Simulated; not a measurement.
# SnPb2S3: the cost of one run

Computed with an electronic-structure code (DFT PBE, scalar-relativistic, plane waves, PAW, unless a step's input says otherwise).

1 further run of the same task is left out (it didn't finish).

**1. The structure to begin with**

The structure is tetragonal, space group I4/mmm (No. 139). The conventional cell has a = 4.233 Å, b = 4.233 Å, c = 17.958 Å, α = 90.00°, β = 90.00°, γ = 90.00°. Sn (site symmetry 4/mmm) is surrounded by 6 S at 2.99 Å. Around Pb (site symmetry 4mm) lie 6 S at 2.99 Å. S (site symmetry 4/mmm) is surrounded by 4 Sn at 2.99 Å and 2 Pb at 2.99 Å. Around S (site symmetry 4mm) lie 5 Pb at 2.99 Å and 1 Sn at 2.99 Å.

Coordinates:

```cif
data_structure
_symmetry_space_group_name_H-M 'P 1'
_symmetry_Int_Tables_number 1
_cell_length_a 9.4649
_cell_length_b 9.4649
_cell_length_c 9.4649
_cell_angle_alpha 154.158
_cell_angle_beta 154.158
_cell_angle_gamma 36.870
_cell_volume 160.88
loop_
_atom_site_label
_atom_site_type_symbol
_atom_site_fract_x
_atom_site_fract_y
_atom_site_fract_z
_atom_site_occupancy
Sn1 Sn 0.50000 0.50000 0.00000 1
Pb1 Pb 0.83333 0.83333 0.00000 1
Pb2 Pb 0.16667 0.16667 0.00000 1
S1 S 0.00000 0.00000 0.00000 1
S2 S 0.66667 0.66667 0.00000 1
S3 S 0.33333 0.33333 0.00000 1
```

The start is an ordering of an alloy on its end members' structure types: elements ordered on the sites of the PbS type, Pb/Sn on Pb (I4/mmm, No. 139).

**2. A first look at the guess**

File input.yaml:

```yaml
crystal:
  lattice:
    - [-2.116415, 2.116415, 8.97918839]
    - [2.116415, -2.116415, 8.97918839]
    - [2.116415, 2.116415, -8.97918839]
  atoms:
    - { symbol: Sn, position: [0.5, 0.5, 0.0] }
    - { symbol: Pb, position: [0.83333333, 0.83333333, 0.0] }
    - { symbol: Pb, position: [0.16666667, 0.16666667, 0.0] }
    - { symbol: S, position: [0.0, 0.0, 0.0] }
    - { symbol: S, position: [0.66666667, 0.66666667, 0.0] }
    - { symbol: S, position: [0.33333333, 0.33333333, 0.0] }
basis:
  ecutwfc: 420
kpoints:
  mp_grid: { grid: [6, 6, 6] }
hamiltonian:
  xc: pbe
scf:
  occupations: { method: gaussian, width: 0.1 }
  lower_state_search: "off"
output:
  forces: true
  stress: true
  eigenvalues: true
```

Launch:

```console
dft run input.yaml --threads 1 --pin off --max-ram 2560MiB --backend cpu --events-out ev --progress --plain --runs-dir out
```

Q: Estimate wall time and peak memory on 1 thread of Intel Xeon Platinum 8488C (Sapphire Rapids), shared host.

About 7.3 s, with a peak of 0.53 GiB.
